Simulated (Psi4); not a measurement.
# One shape, several levels: triplet GaNH4

We compute a comparison of 3 runs (UB3LYP/aug-cc-pVDZ, UBHLYP/aug-cc-pVDZ, UM06-2X/aug-cc-pVDZ) of triplet GaNH4. The job is set up through a QCSchema input.

The calculation is run with Psi4 1.11.

## 1. The system as given

GaNH4: 6 atoms, total charge 0, spin state triplet. As SMILES of the parent species, `[NH2][GaH2]`. The shape comes from GFN2-xTB, which is rough for such elements, and wasn't checked as a minimum. This is one conformer, not always the lowest. That shape belongs to the parent species and isn't relaxed for this state.

Bond lengths: N1–Ga2 1.802 Å, N1–H3 1.013 Å, N1–H4 1.014 Å, Ga2–H5 1.547 Å, Ga2–H6 1.547 Å. Angles: N1–Ga2–H5 119.1°, N1–Ga2–H6 119.1°, Ga2–N1–H3 125.9°, Ga2–N1–H4 125.7°, H5–Ga2–H6 121.8°, H3–N1–H4 108.5°.

## 2. Energy and forces at UB3LYP/aug-cc-pVDZ (run 1)

Contents of gah4n.json:

```json
{
 "schema_name": "qcschema_input",
 "schema_version": 1,
 "molecule": {
  "schema_name": "qcschema_molecule",
  "schema_version": 2,
  "symbols": ["N", "Ga", "H", "H", "H", "H"],
  "geometry": [-0.02057912, -1.80104128, 0.08458414, 0.0165918, 1.59935081, -0.07761105, 0.49433346, -2.99693556, -1.31970914, -0.55644875, -2.84192132, 1.60169407, 0.88562015, 2.89732809, -2.54969408, -0.81951753, 3.14321926, 2.26073605],
  "molecular_charge": 0,
  "molecular_multiplicity": 3,
  "fix_symmetry": "c1",
  "fix_com": true,
  "fix_orientation": true
 },
 "driver": "gradient",
 "model": {
  "method": "b3lyp",
  "basis": "aug-cc-pVDZ"
 },
 "keywords": {
  "reference": "uks",
  "puream": true,
  "e_convergence": 1e-09,
  "d_convergence": 1e-08,
  "scf_type": "pk",
  "dft_radial_points": 99,
  "dft_spherical_points": 590,
  "maxiter": 200,
  "scf_properties": ["LOWDIN_CHARGES", "MULLIKEN_CHARGES", "WIBERG_LOWDIN_INDICES"]
 }
}
```

On the command line:

```console
psi4 --qcschema gah4n.json -n 1 --memory 1600MB
```

stdout:

```text
[...]
  Running in c1 symmetry.
[...]
  Nuclear repulsion =  108.900074490659378
[...]
  Multiplicity = 3
[...]
  Nalpha       = 22
  Nbeta        = 20
[...]
    Number of basis functions: 95
[...]
   @UKS iter   1: -1980.86310700702097   -2.68443e+00   1.33089e-02 ADIIS/DIIS
[...]
   @UKS iter  21: -1981.85786333834812   -7.27596e-12   8.57645e-09 DIIS
[...]
   @S^2 Observed:                2.005532565E+00
[...]
  @UKS Final Energy: -1981.85786333834812
   => Energetics <=
    Nuclear Repulsion Energy =            108.9000744906593781
    One-Electron Energy =               -2976.1558283243157348
    Two-Electron Energy =                 952.5269901190575865
    DFT Exchange-Correlation Energy =     -67.1290996237493403
    Empirical Dispersion Energy =           0.0000000000000000
    VV10 Nonlocal Energy =                  0.0000000000000000
    Total Energy =                      -1981.8578633383481247
[...]
  -Total Gradient:
     Atom            X                  Y                   Z
    ------   -----------------  -----------------  -----------------
       1        0.001024458315     0.081111142629    -0.004416959656
       2       -0.000895394694    -0.088355386564     0.004368142815
       3       -0.009965291061     0.002193825121     0.003944555453
       4        0.009858564689     0.001350282980    -0.003643708775
       5        0.002246607089     0.002218223121     0.008147485147
       6       -0.002268936738     0.001481594262    -0.008399494929
[...]
```

The result, in JSON:

```text
{
 "driver": "gradient",
 "model": {
  "method": "b3lyp",
  "basis": "aug-cc-pVDZ"
 },
 "success": true,
 "return_result": [0.0010244583153208894, 0.08111114262902691, -0.004416959655954077, -0.0008953946942858961, -0.0883553865640915, 0.004368142815019748, -0.009965291061084548, 0.0021938251206790327, 0.003944555453337356, 0.00985856468907334, 0.0013502829797296667, -0.0036437087749161545, 0.0022466070893543758, 0.0022182231205075398, 0.008147485146932879, -0.002268936738003588, 0.0014815942618142397, -0.008399494929246992],
 "properties": {
  "calcinfo_nbasis": 95,
  "calcinfo_nmo": 95,
  "calcinfo_nalpha": 22,
  "calcinfo_nbeta": 20,
  "calcinfo_natom": 6,
  "nuclear_repulsion_energy": 108.90007449065938,
  "return_energy": -1981.8578633383481,
  "return_gradient": [0.0010244583153208894, 0.08111114262902691, -0.004416959655954077, -0.0008953946942858961, -0.0883553865640915, 0.004368142815019748, -0.009965291061084548, 0.0021938251206790327, 0.003944555453337356, 0.00985856468907334, 0.0013502829797296667, -0.0036437087749161545, 0.0022466070893543758, 0.0022182231205075398, 0.008147485146932879, -0.002268936738003588, 0.0014815942618142397, -0.008399494929246992],
  "scf_one_electron_energy": -2976.1558283243157,
  "scf_two_electron_energy": 952.5269901190576,
  "scf_xc_energy": -67.12909962374934,
  "scf_dipole_moment": [-0.020943035318395142, -2.1164820433473395, 0.10296253229993813],
  "scf_total_energy": -1981.8578633383481,
  "scf_total_gradient": [0.0010244583153208894, 0.08111114262902691, -0.004416959655954077, -0.0008953946942858961, -0.0883553865640915, 0.004368142815019748, -0.009965291061084548, 0.0021938251206790327, 0.003944555453337356, 0.00985856468907334, 0.0013502829797296667, -0.0036437087749161545, 0.0022466070893543758, 0.0022182231205075398, 0.008147485146932879, -0.002268936738003588, 0.0014815942618142397, -0.008399494929246992],
  "scf_iterations": 21
 }
}
```

Run time: 55 s. Hardware: 1 thread of Intel Xeon 6975P-C (Granite Rapids), shared host; peak memory 1 GiB.

## 3. Energy and forces at UBHLYP/aug-cc-pVDZ (run 2)

Contents of input.json:

```json
{
  "schema_name": "qcschema_input",
  "schema_version": 1,
  "molecule": {
    "schema_name": "qcschema_molecule",
    "schema_version": 2,
    "symbols": ["N", "Ga", "H", "H", "H", "H"],
    "geometry": [-0.02057912, -1.80104128, 0.08458414, 0.0165918, 1.59935081, -0.07761105, 0.49433346, -2.99693556, -1.31970914, -0.55644875, -2.84192132, 1.60169407, 0.88562015, 2.89732809, -2.54969408, -0.81951753, 3.14321926, 2.26073605],
    "molecular_charge": 0,
    "molecular_multiplicity": 3,
    "fix_symmetry": "c1",
    "fix_com": true,
    "fix_orientation": true
  },
  "driver": "gradient",
  "model": {
    "method": "bhhlyp",
    "basis": "aug-cc-pVDZ"
  },
  "keywords": {
    "reference": "uks",
    "puream": true,
    "e_convergence": 1e-09,
    "d_convergence": 1e-08,
    "scf_type": "pk",
    "dft_radial_points": 99,
    "dft_spherical_points": 590,
    "maxiter": 200
  }
}
```

On the command line:

```console
psi4 --qcschema input.json -n 1 --memory 1600MB
```

stdout:

```text
[...]
  Running in c1 symmetry.
[...]
  Nuclear repulsion =  108.900074490659378
[...]
  Multiplicity = 3
[...]
  Nalpha       = 22
  Nbeta        = 20
[...]
    Number of basis functions: 95
[...]
   @UKS iter   1: -1980.83468636811040   -3.13117e+00   1.29573e-02 DIIS/ADIIS
[...]
   @UKS iter  14: -1981.74603599279703   -1.50067e-11   6.47395e-09 DIIS
[...]
   @S^2 Observed:                2.009960847E+00
[...]
  @UKS Final Energy: -1981.74603599279703
   => Energetics <=
    Nuclear Repulsion Energy =            108.9000744906593781
    One-Electron Energy =               -2976.8963049767094162
    Two-Electron Energy =                 928.8816065066229157
    DFT Exchange-Correlation Energy =     -42.6314120133696832
    Empirical Dispersion Energy =           0.0000000000000000
    VV10 Nonlocal Energy =                  0.0000000000000000
    Total Energy =                      -1981.7460359927968057
[...]
  -Total Gradient:
     Atom            X                  Y                   Z
    ------   -----------------  -----------------  -----------------
       1        0.001183575657     0.100978719663    -0.005376554967
       2       -0.001153824416    -0.117400423193     0.005706076032
       3       -0.001256986473    -0.001069427493     0.003332832949
       4        0.001103366838    -0.001670559575    -0.002702435396
       5       -0.001512389876     0.009819439152     0.004121522135
       6        0.001636256337     0.009341589620    -0.005081406925
[...]
```

The result, in JSON:

```text
{
 "driver": "gradient",
 "model": {
  "method": "bhhlyp",
  "basis": "aug-cc-pVDZ"
 },
 "success": true,
 "return_result": [0.0011835756568757089, 0.10097871966333727, -0.00537655496718344, -0.0011538244157420514, -0.11740042319318908, 0.005706076032278889, -0.0012569864729806562, -0.0010694274931611764, 0.0033328329485832336, 0.0011033668381494124, -0.0016705595747134455, -0.002702435396085251, -0.0015123898762948347, 0.009819439152066185, 0.004121522134804739, 0.0016362563370413488, 0.009341589620026049, -0.0050814069253736355],
 "properties": {
  "calcinfo_nbasis": 95,
  "calcinfo_nmo": 95,
  "calcinfo_nalpha": 22,
  "calcinfo_nbeta": 20,
  "calcinfo_natom": 6,
  "nuclear_repulsion_energy": 108.90007449065938,
  "return_energy": -1981.746035992797,
  "return_gradient": [0.0011835756568757089, 0.10097871966333727, -0.00537655496718344, -0.0011538244157420514, -0.11740042319318908, 0.005706076032278889, -0.0012569864729806562, -0.0010694274931611764, 0.0033328329485832336, 0.0011033668381494124, -0.0016705595747134455, -0.002702435396085251, -0.0015123898762948347, 0.009819439152066185, 0.004121522134804739, 0.0016362563370413488, 0.009341589620026049, -0.0050814069253736355],
  "scf_one_electron_energy": -2976.8963049767094,
  "scf_two_electron_energy": 928.8816065066229,
  "scf_xc_energy": -42.63141201336968,
  "scf_dipole_moment": [-0.026374204051033412, -2.7192152159984104, 0.13158321411607554],
  "scf_total_energy": -1981.746035992797,
  "scf_total_gradient": [0.0011835756568757089, 0.10097871966333727, -0.00537655496718344, -0.0011538244157420514, -0.11740042319318908, 0.005706076032278889, -0.0012569864729806562, -0.0010694274931611764, 0.0033328329485832336, 0.0011033668381494124, -0.0016705595747134455, -0.002702435396085251, -0.0015123898762948347, 0.009819439152066185, 0.004121522134804739, 0.0016362563370413488, 0.009341589620026049, -0.0050814069253736355],
  "scf_iterations": 14
 }
}
```

Wall time 43 s (1 thread of Intel Xeon 6975P-C (Granite Rapids), shared host); peak memory 1 GiB.

## 4. A single-point energy at UM06-2X/aug-cc-pVDZ (run 3)

Contents of input.json:

```json
{
 "schema_name": "qcschema_input",
 "schema_version": 1,
 "molecule": {
  "schema_name": "qcschema_molecule",
  "schema_version": 2,
  "symbols": ["N", "Ga", "H", "H", "H", "H"],
  "geometry": [-0.02057912, -1.80104128, 0.08458414, 0.0165918, 1.59935081, -0.07761105, 0.49433346, -2.99693556, -1.31970914, -0.55644875, -2.84192132, 1.60169407, 0.88562015, 2.89732809, -2.54969408, -0.81951753, 3.14321926, 2.26073605],
  "molecular_charge": 0,
  "molecular_multiplicity": 3,
  "fix_symmetry": "c1",
  "fix_com": true,
  "fix_orientation": true
 },
 "driver": "energy",
 "model": {
  "method": "m06-2x",
  "basis": "aug-cc-pVDZ"
 },
 "keywords": {
  "reference": "uks",
  "puream": true,
  "e_convergence": 1e-09,
  "d_convergence": 1e-08,
  "scf_type": "pk",
  "dft_radial_points": 99,
  "dft_spherical_points": 590,
  "maxiter": 200
 }
}
```

On the command line:

```console
psi4 --qcschema input.json -n 1 --memory 1600MB
```

stdout:

```text
[...]
  Running in c1 symmetry.
[...]
  Nuclear repulsion =  108.900074490659378
[...]
  Multiplicity = 3
[...]
  Nalpha       = 22
  Nbeta        = 20
[...]
    Number of basis functions: 95
[...]
   @UKS iter   1: -1980.85811261290678   -3.12859e+00   1.28660e-02 DIIS/ADIIS
[...]
   @UKS iter  15: -1981.76676839686957   -2.27374e-13   4.35090e-09 DIIS
[...]
   @S^2 Observed:                2.008764398E+00
[...]
  @UKS Final Energy: -1981.76676839686957
   => Energetics <=
    Nuclear Repulsion Energy =            108.9000744906593781
    One-Electron Energy =               -2976.8886742338108888
    Two-Electron Energy =                 925.6217254728618400
    DFT Exchange-Correlation Energy =     -39.3998941265800582
    Empirical Dispersion Energy =           0.0000000000000000
    VV10 Nonlocal Energy =                  0.0000000000000000
    Total Energy =                      -1981.7667683968697929
[...]
 Multipole Moments:
 ------------------------------------------------------------------------------------
     Multipole            Electronic (a.u.)      Nuclear  (a.u.)        Total (a.u.)
 ------------------------------------------------------------------------------------
 L = 1.  Multiply by 2.5417464519 to convert [e a0] to [Debye]
 Dipole X            :         -0.4019592            0.3742793           -0.0276799
 Dipole Y            :        -39.8970505           37.1742766           -2.7227739
 Dipole Z            :          1.9521090           -1.8208267            0.1312823
 Magnitude           :                                                    2.7260776
[...]
```

The result, in JSON:

```text
{
 "driver": "energy",
 "model": {
  "method": "m06-2x",
  "basis": "aug-cc-pVDZ"
 },
 "success": true,
 "return_result": -1981.7667683968696,
 "properties": {
  "calcinfo_nbasis": 95,
  "calcinfo_nmo": 95,
  "calcinfo_nalpha": 22,
  "calcinfo_nbeta": 20,
  "calcinfo_natom": 6,
  "nuclear_repulsion_energy": 108.90007449065938,
  "return_energy": -1981.7667683968696,
  "scf_one_electron_energy": -2976.888674233811,
  "scf_two_electron_energy": 925.6217254728618,
  "scf_xc_energy": -39.39989412658006,
  "scf_dipole_moment": [-0.027679878988018825, -2.7227739228524612, 0.13128232525445593],
  "scf_total_energy": -1981.7667683968696,
  "scf_iterations": 15
 }
}
```

Run time: 53 s. Hardware: 1 thread of Intel Xeon 6975P-C (Granite Rapids), shared host; peak memory 1 GiB.

## 5. The series

| run | level | task | energy (Eh) | dipole moment (D) | HOMO energy (eV) | ⟨S²⟩ | wall time |
| --- | --- | --- | --- | --- | --- | --- | --- |
| 1 | UB3LYP/aug-cc-pVDZ | gradient | -1981.857863 | 5.39 | -2.74 | 2.006 | 55 s |
| 2 | UBHLYP/aug-cc-pVDZ | gradient | -1981.746036 | 6.92 | -3.38 | 2.010 | 43 s |
| 3 | UM06-2X/aug-cc-pVDZ | energy | -1981.766768 | 6.93 | -3.60 | 2.009 | 53 s |

## 6. Outcome

```
                                 quantity           value
                      run 3: total energy  -1981.76677 Eh
                     run 3: dipole moment          6.93 D
run 3: HOMO energy (highest over α and β)        -3.60 eV
                              run 3: ⟨S²⟩           2.009
```

**Reading.** The dipole moment runs from 5.39 D (UB3LYP/aug-cc-pVDZ) to 6.93 D (UM06-2X/aug-cc-pVDZ). Totals of different functionals can't be ranked against each other. All runs together took 2.5 min, the longest 55 s.
